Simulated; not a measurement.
# W2Se: a trial structure relaxed, part 2 of 3

Aim: relax W2Se from this start, Cu2Sb type (P4/nmm, No. 129), and see where it ends.

DFT PBE, scalar-relativistic, plane waves, PAW.

## Step 3: A loose first relaxation

Input file input.yaml:

```yaml
crystal:
  lattice:
    - [4.1313796589, 0.0, 0.0]
    - [0.0, 4.1313796589, 0.0]
    - [0.0, 0.0, 6.303665707]
  atoms:
    - { symbol: W, position: [0.0, 0.0, 0.0] }
    - { symbol: W, position: [0.5, 0.5, 0.0] }
    - { symbol: W, position: [0.0, 0.5, 0.27] }
    - { symbol: W, position: [0.5, 0.0, 0.73] }
    - { symbol: Se, position: [0.0, 0.5, 0.7] }
    - { symbol: Se, position: [0.5, 0.0, 0.3] }
basis:
  ecutwfc: 420
kpoints:
  mp_grid: { grid: [4, 4, 4] }
hamiltonian:
  xc: pbe
scf:
  occupations: { method: gaussian, width: 0.1 }
  lower_state_search: "off"
output:
  forces: true
  stress: true
  eigenvalues: true
relax:
  adjacent_minimum: "off"
  f_tol: 0.04
  max_steps: 70
  cell: { stress_tol: 0.4 }
```

Launch:

```bash
dft run input.yaml --threads 1 --pin off --max-ram 2560MiB --backend cpu --events-out ev --progress --plain --runs-dir out
```

What it wrote:

```text
Warning: RAYON_NUM_THREADS=1 ignored (pool sized by the plan → 1); use --threads N
Engine: dft, aarch64-unknown-linux-gnu
Pseudopotentials: kind: paw
Pseudopotential: W, paw, valence charge 14, recommended cutoff 420 eV (normal), W.paw
Pseudopotential: Se, paw, valence charge 16, recommended cutoff 420 eV (normal), Se.paw
Functional definition: PBE
  parameter kappa = 0.804
  parameter beta = 0.06672455060314922
  exchange = pbe_x(kappa = kappa, mu = beta*pi^2/3)
  correlation = pbe_c(beta = beta)
Crystal: 6 atoms, lattice volume = 107.593 Å³
Basis set: ecut = 420 eV, 2101 PW (Γ), exchange–correlation on 60×60×90 points (8 copies of the dense FFT grid, shifted against one another)
Bands: 53, of which v1, the nominal top of the filled ones, is band 44 counted from 1 (43 counted from 0)
Symmetry: 16 space group operations
Space group: P4/nmm (ITA 129), of the structure as read, at distance tolerance 4.8e-5 Å
k-points: 18 of 64
Non-local potential: W, projectors of the file, l = 0: 3, l = 1: 2, l = 2: 2, l = 3: 1
Non-local potential: Se, projectors of the file, l = 0: 2, l = 1: 2, l = 2: 3, l = 3: 1
PAW form: soft (Blöchl's): semilocal exchange-correlation on the pseudo side does not see the compensation charge
PAW one-centre angular grid: W, 590 points (default); XC on 64 Gauss nodes
PAW one-centre angular grid: Se, 590 points (default); XC on 64 Gauss nodes
Initial density: superposition of atomic densities (neutral atoms: chi_scale 0, normalization atom), corrected by the library's trained network
Initial wavefunctions: pseudopotential atomic-orbital guess
Functional: x = pbe(κ = 0.804, μ = 0.2195149727645171), c = pbe(β = 0.06672455060314922)
SCF iter   1: F=—  HF=-52473.491534 eV  |F-HF|=—  |Δ(HF+E_count)|=         —  Δρ=9.98e-3  dr2=1.20e-1  ethr=1.77e-3  ⟨swp⟩=5.6  Hψ=3492  notcnv=0
preconditioner: auto → Kerker (q_TF=auto, 2.638 Å⁻¹)  [metal: Δε(μ)=0.009 eV  Ē_g=6.642 eV  σ=0.100 eV  W_gap=0.05  n_scr=36 (ndim 8)  ℏωp=21.5 eV  f_vac=0.002  D(μ)=5.99/eV (n_scr^D=50)]
SCF iter   2: F=—  HF=-52473.474897 eV  |F-HF|=—  |Δ(HF+E_count)|=   1.66e-2  Δρ=5.67e-3  dr2=4.16e-2  ethr=1.36e-4  ⟨swp⟩=1.0  Hψ=1098  notcnv=0
SCF iter   3: F=—  HF=-52473.467093 eV  |F-HF|=—  |Δ(HF+E_count)|=   7.80e-3  Δρ=7.53e-4  dr2=7.82e-4  ethr=4.73e-5  ⟨swp⟩=2.0  Hψ=1212  notcnv=0
SCF iter   4: F=—  HF=-52473.466842 eV  |F-HF|=—  |Δ(HF+E_count)|=   2.51e-4  Δρ=4.29e-4  dr2=2.21e-4  ethr=8.89e-7  ⟨swp⟩=2.1  Hψ=1634  notcnv=0
SCF iter   5: F=—  HF=-52473.466825 eV  |F-HF|=—  |Δ(HF+E_count)|=   1.71e-5  Δρ=9.00e-5  dr2=3.18e-5  ethr=2.51e-7  ⟨swp⟩=2.2  Hψ=1225  notcnv=0
SCF iter   6: F=—  HF=-52473.466823 eV  |F-HF|=—  |Δ(HF+E_count)|=   1.79e-6  Δρ=3.68e-5  dr2=3.21e-6  ethr=3.62e-8  ⟨swp⟩=2.0  Hψ=1186  notcnv=0
SCF iter   7: F=—  HF=-52473.466823 eV  |F-HF|=—  |Δ(HF+E_count)|=   8.13e-8  Δρ=9.84e-6  dr2=1.66e-7  ethr=3.65e-9  ⟨swp⟩=2.0  Hψ=1211  notcnv=0
SCF iter   8: F=-52473.466823 eV  HF=-52473.466823 eV  |F-HF|=3.42e-10  |Δ(HF+E_count)|=   4.30e-8  Δρ=2.80e-6  dr2=9.61e-9  ethr=1.14e-10  ⟨swp⟩=9.6  Hψ=3452  notcnv=0
SCF 1 converged in 8 iterations: F = -52473.466823 eV  dr2 = 9.61e-9
relax step   1: F+E_penalty+E_count = -52473.46682289 eV  Δ(F+E_penalty+E_count) = +0.000e0 eV  max|allowed force component| = 1.368e0 eV/Å  Δτ_max = 0.0000 Å  P = +1.535 GPa  Ω = 107.593 Å³  (8 SCF iters, dr2 threshold 1.00e-7 eV, accepted)
Crystal: 6 atoms, lattice volume = 108.369 Å³
Basis set: ecut = 420 eV, 2133 PW (Γ), exchange–correlation on 60×60×90 points (8 copies of the dense FFT grid, shifted against one another)
Initial density: handed on by an earlier stage of this run
Initial wavefunctions: those handed on with the density
iter 1 solved again at ethr=8.13e-5 eV; its pass at ethr=3.10e-3 eV (dr2=7.15e-2 eV) is discarded
SCF iter   1: F=—  HF=-52473.863538 eV  |F-HF|=—  |Δ(HF+E_count)|=         —  Δρ=9.86e-3  dr2=7.24e-2  ethr=8.13e-5  ⟨swp⟩=1.0  Hψ=4548  notcnv=0
preconditioner: auto → Kerker (q_TF=auto, 2.635 Å⁻¹)  [metal: Δε(μ)=0.067 eV  Ē_g=6.469 eV  σ=0.100 eV  W_gap=0.33  n_scr=36 (ndim 8)  ℏωp=21.4 eV  f_vac=0.000  D(μ)=6.75/eV (n_scr^D=66)]
SCF iter   2: F=—  HF=-52473.852307 eV  |F-HF|=—  |Δ(HF+E_count)|=   1.12e-2  Δρ=5.78e-3  dr2=2.69e-2  ethr=8.13e-5  ⟨swp⟩=1.3  Hψ=960  notcnv=0
SCF iter   3: F=—  HF=-52473.847580 eV  |F-HF|=—  |Δ(HF+E_count)|=   4.73e-3  Δρ=7.93e-4  dr2=9.40e-4  ethr=3.06e-5  ⟨swp⟩=2.0  Hψ=1358  notcnv=0
SCF iter   4: F=—  HF=-52473.847506 eV  |F-HF|=—  |Δ(HF+E_count)|=   7.42e-5  Δρ=1.44e-4  dr2=4.43e-5  ethr=1.07e-6  ⟨swp⟩=2.0  Hψ=1650  notcnv=0
SCF iter   5: F=—  HF=-52473.847433 eV  |F-HF|=—  |Δ(HF+E_count)|=   7.26e-5  Δρ=7.81e-5  dr2=1.43e-5  ethr=5.03e-8  ⟨swp⟩=2.0  Hψ=1662  notcnv=0
SCF iter   6: F=—  HF=-52473.847432 eV  |F-HF|=—  |Δ(HF+E_count)|=   1.13e-6  Δρ=3.42e-5  dr2=2.84e-6  ethr=1.63e-8  ⟨swp⟩=2.0  Hψ=1556  notcnv=0
SCF iter   7: F=-52473.847432 eV  HF=-52473.847432 eV  |F-HF|=8.43e-8  |Δ(HF+E_count)|=   1.32e-7  Δρ=8.00e-6  dr2=1.57e-7  ethr=6.82e-10  ⟨swp⟩=6.4  Hψ=3949  notcnv=0
SCF 2 converged in 7 iterations: F = -52473.847432 eV  dr2 = 1.57e-7
relax step   2: F+E_penalty+E_count = -52473.84743188 eV  Δ(F+E_penalty+E_count) = -3.806e-1 eV  max|allowed force component| = 9.040e-1 eV/Å  Δτ_max = 0.1976 Å  P = +0.289 GPa  Ω = 108.369 Å³  energy of the carried Pulay correction = -1.965e-4 eV  (7 SCF iters, dr2 threshold 6.00e-7 eV, accepted)
Crystal: 6 atoms, lattice volume = 106.856 Å³
Basis set: ecut = 420 eV, 2071 PW (Γ), exchange–correlation on 60×60×90 points (8 copies of the dense FFT grid, shifted against one another)
iter 1 solved again at ethr=1.25e-3 eV; its pass at ethr=3.10e-3 eV (dr2=1.10e0 eV) is discarded
SCF iter   1: F=—  HF=-52473.903284 eV  |F-HF|=—  |Δ(HF+E_count)|=         —  Δρ=2.44e-2  dr2=1.10e0  ethr=1.25e-3  ⟨swp⟩=1.0  Hψ=5025  notcnv=0
preconditioner: auto → Kerker (q_TF=auto, 2.641 Å⁻¹)  [metal: Δε(μ)=0.037 eV  Ē_g=6.558 eV  σ=0.100 eV  W_gap=0.20  n_scr=36 (ndim 8)  ℏωp=21.6 eV  f_vac=0.000  D(μ)=6.50/eV (n_scr^D=66)]
SCF iter   2: F=—  HF=-52473.830464 eV  |F-HF|=—  |Δ(HF+E_count)|=   7.28e-2  Δρ=1.40e-2  dr2=4.10e-1  ethr=1.25e-3  ⟨swp⟩=2.0  Hψ=1026  notcnv=0
SCF iter   3: F=—  HF=-52473.789440 eV  |F-HF|=—  |Δ(HF+E_count)|=   4.10e-2  Δρ=1.48e-3  dr2=5.41e-3  ethr=4.66e-4  ⟨swp⟩=2.2  Hψ=1247  notcnv=0
SCF iter   4: F=—  HF=-52473.789068 eV  |F-HF|=—  |Δ(HF+E_count)|=   3.72e-4  Δρ=5.94e-4  dr2=7.58e-4  ethr=6.15e-6  ⟨swp⟩=2.0  Hψ=1741  notcnv=0
SCF iter   5: F=—  HF=-52473.788566 eV  |F-HF|=—  |Δ(HF+E_count)|=   5.02e-4  Δρ=2.88e-4  dr2=2.03e-4  ethr=8.61e-7  ⟨swp⟩=2.0  Hψ=1634  notcnv=0
SCF iter   6: F=—  HF=-52473.788560 eV  |F-HF|=—  |Δ(HF+E_count)|=   6.24e-6  Δρ=9.36e-5  dr2=1.49e-5  ethr=2.30e-7  ⟨swp⟩=2.0  Hψ=1298  notcnv=0
SCF iter   7: F=—  HF=-52473.788561 eV  |F-HF|=—  |Δ(HF+E_count)|=   9.09e-7  Δρ=2.77e-5  dr2=1.16e-6  ethr=1.69e-8  ⟨swp⟩=2.0  Hψ=1652  notcnv=0
SCF iter   8: F=-52473.788562 eV  HF=-52473.788562 eV  |F-HF|=8.79e-9  |Δ(HF+E_count)|=   4.66e-7  Δρ=8.44e-6  dr2=8.04e-8  ethr=6.82e-10  ⟨swp⟩=8.2  Hψ=4017  notcnv=0
SCF 3 converged in 8 iterations: F = -52473.788562 eV  dr2 = 8.04e-8
relax step   3: F+E_penalty+E_count = -52473.78856163 eV  Δ(F+E_penalty+E_count) = +5.887e-2 eV  max|allowed force component| = 1.219e0 eV/Å  Δτ_max = 0.1952 Å  P = +12.022 GPa  Ω = 106.856 Å³  energy of the carried Pulay correction = +1.879e-4 eV  (8 SCF iters, dr2 threshold 6.00e-7 eV, rejected (line search))
[... 15 lines left out ...]
relax step   4: F+E_penalty+E_count = -52474.02372121 eV  Δ(F+E_penalty+E_count) = -1.763e-1 eV  max|allowed force component| = 3.191e-1 eV/Å  Δτ_max = 0.0810 Å  P = +0.101 GPa  Ω = 110.839 Å³  energy of the carried Pulay correction = -8.123e-4 eV  (9 SCF iters, accepted)
[... 12 lines left out ...]
relax step   5: F+E_penalty+E_count = -52474.06926762 eV  Δ(F+E_penalty+E_count) = -4.555e-2 eV  max|allowed force component| = 1.378e-1 eV/Å  Δτ_max = 0.0669 Å  P = +0.704 GPa  Ω = 112.111 Å³  energy of the carried Pulay correction = -1.124e-3 eV  (7 SCF iters, dr2 threshold 6.00e-7 eV, accepted)
[... 12 lines left out ...]
relax step   6: F+E_penalty+E_count = -52474.08147141 eV  Δ(F+E_penalty+E_count) = -1.220e-2 eV  max|allowed force component| = 5.667e-2 eV/Å  Δτ_max = 0.0118 Å  P = -0.089 GPa  Ω = 112.013 Å³  energy of the carried Pulay correction = -1.100e-3 eV  (6 SCF iters, dr2 threshold 6.00e-7 eV, accepted)
[... 11 lines left out ...]
relax step   7: F+E_penalty+E_count = -52474.08918739 eV  Δ(F+E_penalty+E_count) = -7.716e-3 eV  max|allowed force component| = 5.750e-2 eV/Å  Δτ_max = 0.0157 Å  P = +0.589 GPa  Ω = 110.743 Å³  energy of the carried Pulay correction = -7.884e-4 eV  (6 SCF iters, dr2 threshold 6.00e-7 eV, accepted)
[... 10 lines left out ...]
relax step   8: F+E_penalty+E_count = -52474.09055466 eV  Δ(F+E_penalty+E_count) = -1.367e-3 eV  max|allowed force component| = 1.818e-2 eV/Å  Δτ_max = 0.0031 Å  P = -0.001 GPa  Ω = 111.030 Å³  energy of the carried Pulay correction = -8.593e-4 eV  (6 SCF iters, dr2 threshold 6.00e-7 eV, accepted)
Basis set: ecut = 420 eV, 2159 PW (Γ), exchange–correlation on 54×54×96 points (8 copies of the dense FFT grid, shifted against one another)
Initial wavefunctions: pseudopotential atomic-orbital guess (no wavefunctions were taken with the density)
iter 1 solved again at ethr=2.36e-8 eV; its pass at ethr=3.10e-3 eV (dr2=2.07e-5 eV) is discarded
SCF iter   1: F=—  HF=-52474.090212 eV  |F-HF|=—  |Δ(HF+E_count)|=         —  Δρ=6.96e-4  dr2=1.41e-5  ethr=2.36e-8  ⟨swp⟩=3.3  Hψ=6270  notcnv=0
preconditioner: auto → Kerker (q_TF=auto, 2.625 Å⁻¹)  [metal: Δε(μ)=0.028 eV  Ē_g=6.332 eV  σ=0.100 eV  W_gap=0.16  n_scr=36 (ndim 8)  ℏωp=21.1 eV  f_vac=0.000  D(μ)=4.90/eV (n_scr^D=38)]
SCF iter   2: F=—  HF=-52474.091515 eV  |F-HF|=—  |Δ(HF+E_count)|=   1.30e-3  Δρ=3.54e-4  dr2=3.73e-6  ethr=1.60e-8  ⟨swp⟩=1.0  Hψ=954  notcnv=0
SCF iter   3: F=—  HF=-52474.091987 eV  |F-HF|=—  |Δ(HF+E_count)|=   4.72e-4  Δρ=5.96e-6  dr2=3.09e-8  ethr=4.24e-9  ⟨swp⟩=2.3  Hψ=1239  notcnv=0
SCF iter   4: F=—  HF=-52474.091987 eV  |F-HF|=—  |Δ(HF+E_count)|=   1.58e-8  Δρ=3.02e-6  dr2=1.20e-8  ethr=3.51e-11  ⟨swp⟩=2.0  Hψ=1662  notcnv=0
iter 5 did not close the SCF: its close was put off for the readings that it lacked (scf_convergence_deferred on its scf_iter line)
SCF iter   5: F=-52474.091987 eV  HF=-52474.091987 eV  |F-HF|=1.11e-9  |Δ(HF+E_count)|=   5.93e-9  Δρ=1.04e-6  dr2=3.49e-9  ethr=1.36e-11  ⟨swp⟩=2.1  Hψ=1117  notcnv=0
SCF iter   6: F=-52474.091987 eV  HF=-52474.091987 eV  |F-HF|=2.26e-10  |Δ(HF+E_count)|=  3.78e-10  Δρ=3.80e-7  dr2=4.35e-10  ethr=3.97e-12  ⟨swp⟩=2.6  Hψ=2950  notcnv=0
SCF 9 converged in 6 iterations: F = -52474.091987 eV  dr2 = 4.35e-10
relax step   9: F+E_penalty+E_count = -52474.09198727 eV  Δ(F+E_penalty+E_count) = -1.433e-3 eV  max|allowed force component| = 1.759e-2 eV/Å  Δτ_max = 0.0000 Å  P = +0.002 GPa  Ω = 111.030 Å³  stress off target by 1.42e-1 GPa  SCF on the basis re-selected at this cell (its energy is not comparable with the rows above)  (6 SCF iters)
basis re-selected at this cell: Δ(F+E_penalty+E_count) = -1.433e-3 eV, ΔP = +0.003 GPa vs the last step (what re-selecting the basis moved, of the pressure what is left beyond the Pulay correction that the steps carried, after the strain that the cell walked since its last selection, with what the two solves' SCF thresholds leave and, on support functions, any second-order correction that the steps lacked; it is no measure of the basis error at this ecutwfc). The dense FFT grid was sized anew with the basis: this SCF ran on 27×27×48 points, the steps before it on 30×30×45, so part of this shift can come from that change (see relax.cell in the input reference). This SCF's stress stands 1.42e-1 GPa from its target on what of the cell is left free (relax.cell.stress_tol is 4.00e-1 GPa) and its largest allowed force component is 1.76e-2 eV/Å (relax.f_tol is 4.00e-2 eV/Å): within both
SCF converged after 6 iterations
Free energy (F): -52474.091987 eV
Harris-Foulkes:  -52474.091987 eV  (|F-HF|=2.26e-10)
Internal energy: -52474.067471 eV  (E = F + TS)
E sigma→0 (E₀):  -52474.079729 eV
Entropy (-TS):   -0.024516 eV (-4.086 meV/atom)
Fermi energy:    16.933294 eV
--- Per-component energies (eV) ---
  E_band       = -1132.998804
  E_kinetic    = 2034.626680
  E_local      = -7246.860063  (includes V_loc(G=0)·N_el)
  E_nonlocal   = -1177.643108
  E_hartree    = 3235.795179
  E_xc         = -1272.486482
  E_vxc        = -1147.105629  (∫ρ·V_xc dr)
  E_paw        = -38076.452153  (= ΣΔE_a)
  E_vpaw       = -67.606472  (= ΣTr[D̂ρ^β])
  E_aug_tail   = -0.001444  (compensation charges beyond the density's cutoff)
  E_ewald      = -9971.046081
  E_smearing   = -0.024516  (= −TS)
  E_closure    = -0.000000  (closes the sum)
  Σ components = -52474.091987   (vs F -52474.091987, Δ=0.00e0)
--- Forces (eV/Å), atoms counted from 1 ---
  atom   1  W      0.00000000     0.00000000     0.00000000
  atom   2  W     -0.00000000    -0.00000000    -0.00000000
  atom   3  W      0.00000000     0.00000000     0.01758613
  atom   4  W      0.00000000    -0.00000000    -0.01758613
  atom   5  Se     0.00000000     0.00000000     0.00271243
  atom   6  Se    -0.00000000    -0.00000000    -0.00271243
  max |Σ_I F_I| component: 2.78e-17 eV/Å
--- Stress (GPa, compression-positive) ---
       -0.068083       0.000000       0.000000
        0.000000      -0.068083      -0.000000
        0.000000      -0.000000       0.141611
  P = ⅓ Tr σ = 0.0018 GPa (0.018 kbar)
--- Band table (eV; the first three rows and the last of 18) ---
  k-point 0: bands = ["-56.7949", "-56.7538", "-56.5513", "-56.5128", "-31.6316", "-31.6309", "-31.6210", "-31.6210", "-31.6199", "-31.6199", "-31.6041", "-31.6031", "-31.6006", "-31.6001", "-21.4800", "-21.4800", "-21.4393", "-21.1459", "-21.1459", "-21.0649", "-20.8154", "-20.7061", "-20.7061", "-20.5670", "-20.4530", "-20.4530", "2.2264", "3.4476", "9.8319", "11.9494", "12.2019", "12.7834", "13.0510", "13.0610", "13.0610", "13.3376", "13.3376", "13.3863", "15.3665", "15.3770", "15.3770", "15.5950", "16.2778", "16.2778", "16.7603", "17.7153", "17.9351", "19.1138", "19.1138", "20.2578", "20.3794", "20.3794", "20.6025"]
  k-point 1: bands = ["-56.7949", "-56.7538", "-56.5513", "-56.5128", "-31.6316", "-31.6309", "-31.6210", "-31.6210", "-31.6199", "-31.6199", "-31.6041", "-31.6031", "-31.6006", "-31.6001", "-21.4797", "-21.4797", "-21.4406", "-21.1465", "-21.1465", "-21.0621", "-20.8154", "-20.7058", "-20.7058", "-20.5686", "-20.4531", "-20.4531", "2.2974", "3.3720", "9.7042", "11.1521", "12.9403", "13.0300", "13.0300", "13.0570", "13.2138", "13.4702", "13.5216", "13.5216", "15.0974", "15.0974", "15.1928", "16.1448", "16.1448", "16.1789", "16.6760", "17.5736", "18.0365", "19.4054", "19.4054", "19.8288", "20.5215", "20.6817", "20.8379"]
  k-point 2: bands = ["-56.7948", "-56.7538", "-56.5513", "-56.5128", "-31.6316", "-31.6309", "-31.6210", "-31.6210", "-31.6199", "-31.6199", "-31.6041", "-31.6031", "-31.6006", "-31.6001", "-21.4794", "-21.4794", "-21.4418", "-21.1470", "-21.1470", "-21.0593", "-20.8154", "-20.7055", "-20.7055", "-20.5702", "-20.4532", "-20.4532", "2.3812", "3.2829", "9.6436", "10.6923", "13.0191", "13.0191", "13.0631", "13.4048", "13.5703", "13.5816", "13.7413", "13.7413", "14.7800", "14.7800", "15.0081", "16.0225", "16.0225", "16.6020", "16.9825", "17.4097", "18.1277", "19.3602", "19.6999", "19.6999", "19.7070", "20.4870", "21.2964"]
  k-point 17: bands = ["-56.7533", "-56.7533", "-56.5528", "-56.5528", "-31.6311", "-31.6311", "-31.6211", "-31.6211", "-31.6199", "-31.6199", "-31.6037", "-31.6037", "-31.6000", "-31.6000", "-21.6153", "-21.6153", "-21.4379", "-21.4379", "-21.0550", "-21.0550", "-20.6656", "-20.6656", "-20.4985", "-20.4985", "-20.4878", "-20.4878", "3.3310", "3.3310", "11.2650", "11.2650", "11.8659", "11.8659", "11.8863", "11.8863", "13.4917", "13.4917", "13.8284", "13.8284", "15.8585", "15.8585", "16.4133", "16.4133", "16.9576", "16.9576", "17.3509", "17.3509", "18.4648", "18.4648", "18.6034", "18.6034", "19.6126", "19.6126", "20.6926"]
--- Relaxed structure (8 steps of the walk, 7 accepted, 1 SCFs on fresh bases) ---
  F+E_penalty+E_count = -52474.09198727 eV   max|allowed force component| = 1.759e-2 eV/Å   (the final SCF, on the basis selected at the relaxed cell)
  cell:  # Å, volume = 111.0303 Å³
    - [4.003086020491709, 1.6729172654103754e-34, -5.959916245292911e-34]
    - [8.364586327051877e-35, 4.003086020491709, 5.123309125319275e-34]
    - [-2.0580243173346324e-33, 7.817153277129254e-34, 6.928699839501172]
  atoms:
    - { symbol: W, position: [3.0853500942659544e-33, -3.9454588242181526e-35, -7.338474919655955e-19] }
    - { symbol: W, position: [0.5, 0.5, -7.338474919655968e-19] }
    - { symbol: W, position: [-3.3172182571892164e-33, 0.5, 0.24901045106411096] }
    - { symbol: W, position: [0.5, 2.100198081814587e-35, 0.7509895489358889] }
    - { symbol: Se, position: [5.2140291343755035e-34, 0.5, 0.6486195021283253] }
    - { symbol: Se, position: [0.5, 1.2989664436656677e-35, 0.35138049787167464] }
```

Run time: 73 s. Hardware: 1 thread of Arm Neoverse V1, shared host; peak memory 0.41 GiB.

Step by step:

```csv
step,E - E(step 1) (eV/cell),largest force component (eV/Å),pressure (GPa),volume (Å³)
1,0.0000,1.3680,1.54,107.59
2,-0.3806,0.9040,0.29,108.37
3,-0.3217,1.2186,12.02,106.86
4,-0.5569,0.3191,0.10,110.84
5,-0.6024,0.1378,0.70,112.11
6,-0.6146,0.0567,-0.09,112.01
7,-0.6224,0.0575,0.59,110.74
8,-0.6237,0.0182,0.00,111.03
9,-0.6252,0.0176,0.00,111.03
```

Step 1 is the start. Step 9 repeats the geometry before it on a plane-wave basis chosen anew for that cell, so its energy need not be comparable with the rows above. Step 3 was tried and not accepted.

|  | before | after | change |
| --- | --- | --- | --- |
| a (Å) | 4.131 | 4.003 | -3.1 % |
| b (Å) | 4.131 | 4.003 | -3.1 % |
| c (Å) | 6.304 | 6.929 | +9.9 % |
| volume (Å³/atom) | 17.93 | 18.51 | +3.2 % |
| shortest distance (Å) | 2.677 | 2.643 | -1.3 % |
| space group (0.01 Å) | P4/nmm | P4/nmm | same |

Forces and stress were held to the start's 16 operations: a distortion of lower symmetry was not tested.

(Continued in part 3 of 3.)
